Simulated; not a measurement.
# La2MgTiO6: the cost of one run

Computed with an electronic-structure code (DFT PBE, scalar-relativistic, plane waves, PAW, unless a step's input says otherwise).

2 further runs of the same task are left out: 2 set aside as unsound or not needed.

### 1 The system as given

The structure is monoclinic, space group P2_1/c (No. 14). Conventional cell: a = 5.583 Å, b = 5.654 Å, c = 9.682 Å, α = 90.00°, β = 125.11°, γ = 90.00°. La (site symmetry 1) is surrounded by 8 O at 2.40 to 2.81 Å. Around Mg (site symmetry -1) lie 6 O at 2.09 to 2.10 Å. Ti (site symmetry -1) has 6 O at 1.97 to 1.99 Å as nearest neighbours. Around O (site symmetry 1) lie 1 Ti at 1.97 Å and 1 Mg at 2.10 Å and 3 La at 2.44 to 2.80 Å. Around O (site symmetry 1) lie 1 Ti at 1.99 Å and 1 Mg at 2.10 Å and 2 La at 2.44 to 2.66 Å. O (site symmetry 1) has 1 Ti at 1.98 Å and 1 Mg at 2.09 Å and 2 La at 2.40 to 2.53 Å as nearest neighbours.

Coordinates:

```
CELL_PARAMETERS angstrom
5.58275 0.00000 0.00288
0.00000 5.65431 0.00000
-5.57304 0.00000 7.91741
ATOMIC_POSITIONS crystal
La 0.74241 0.03885 0.75064
La 0.25759 0.53885 0.74936
La 0.25759 0.96115 0.24936
La 0.74241 0.46115 0.25064
Mg 0.00000 0.00000 0.50000
Mg 0.00000 0.50000 0.00000
Ti 0.50000 0.50000 0.50000
Ti 0.50000 0.00000 0.00000
O 0.26198 0.29651 0.54255
O 0.73802 0.79651 0.95745
O 0.73802 0.70349 0.45745
O 0.26198 0.20349 0.04255
O 0.34218 0.78203 0.54520
O 0.65782 0.28203 0.95480
O 0.65782 0.21797 0.45480
O 0.34218 0.71797 0.04520
O 0.82476 0.47801 0.74235
O 0.17524 0.97801 0.75765
O 0.17524 0.52199 0.25765
O 0.82476 0.02199 0.24235
```

This cell was relaxed beforehand with the same method: volume 12.50 Å³/atom, gap on the mesh 3.22 eV.

### 2 Tight relaxation for the response runs

Response functions are second derivatives at a minimum, so forces and stress are first brought close to zero on the mesh and occupations that the response runs use.

input.yaml

```yaml
crystal:
  lattice:
    - [5.5827468534, 0.0, 0.0028829917]
    - [0.0, 5.6543149364, 0.0]
    - [-5.573036733, 0.0, 7.9174100013]
  atoms:
    - { symbol: La, position: [0.7424077503, 0.0388535618, 0.7506423887] }
    - { symbol: La, position: [0.2575922497, 0.5388535618, 0.7493576113] }
    - { symbol: La, position: [0.2575922497, 0.9611464382, 0.2493576113] }
    - { symbol: La, position: [0.7424077503, 0.4611464382, 0.2506423887] }
    - { symbol: Mg, position: [0.0, 0.0, 0.5] }
    - { symbol: Mg, position: [0.0, 0.5, 0.0] }
    - { symbol: Ti, position: [0.5, 0.5, 0.5] }
    - { symbol: Ti, position: [0.5, 0.0, 0.0] }
    - { symbol: O, position: [0.2619757612, 0.2965062224, 0.5425503541] }
    - { symbol: O, position: [0.7380242388, 0.7965062224, 0.9574496459] }
    - { symbol: O, position: [0.7380242388, 0.7034937776, 0.4574496459] }
    - { symbol: O, position: [0.2619757612, 0.2034937776, 0.0425503541] }
    - { symbol: O, position: [0.342182439, 0.7820285493, 0.5452016523] }
    - { symbol: O, position: [0.657817561, 0.2820285493, 0.9547983477] }
    - { symbol: O, position: [0.657817561, 0.2179714507, 0.4547983477] }
    - { symbol: O, position: [0.342182439, 0.7179714507, 0.0452016523] }
    - { symbol: O, position: [0.8247589911, 0.4780103645, 0.7423493379] }
    - { symbol: O, position: [0.1752410089, 0.9780103645, 0.7576506621] }
    - { symbol: O, position: [0.1752410089, 0.5219896355, 0.2576506621] }
    - { symbol: O, position: [0.8247589911, 0.0219896355, 0.2423493379] }
basis:
  ecutwfc: 420
kpoints:
  mp_grid: { grid: [6, 4, 4] }
hamiltonian:
  xc: pbe
scf:
  occupations: { method: fixed }
output:
  forces: true
  stress: true
  eigenvalues: true
relax:
  adjacent_minimum: "off"
  f_tol: 0.001
  max_steps: 60
  cell: { stress_tol: 0.01 }
```

Started as:

```sh
$ dft run input.yaml --threads 8 --pin off --max-ram 22528MiB --backend cpu --events-out ev --progress --plain --runs-dir out
```

What time and memory should one allow on 8 threads of Arm Neoverse V2, shared host?

About 45 s, with a peak of 1.9 GiB.
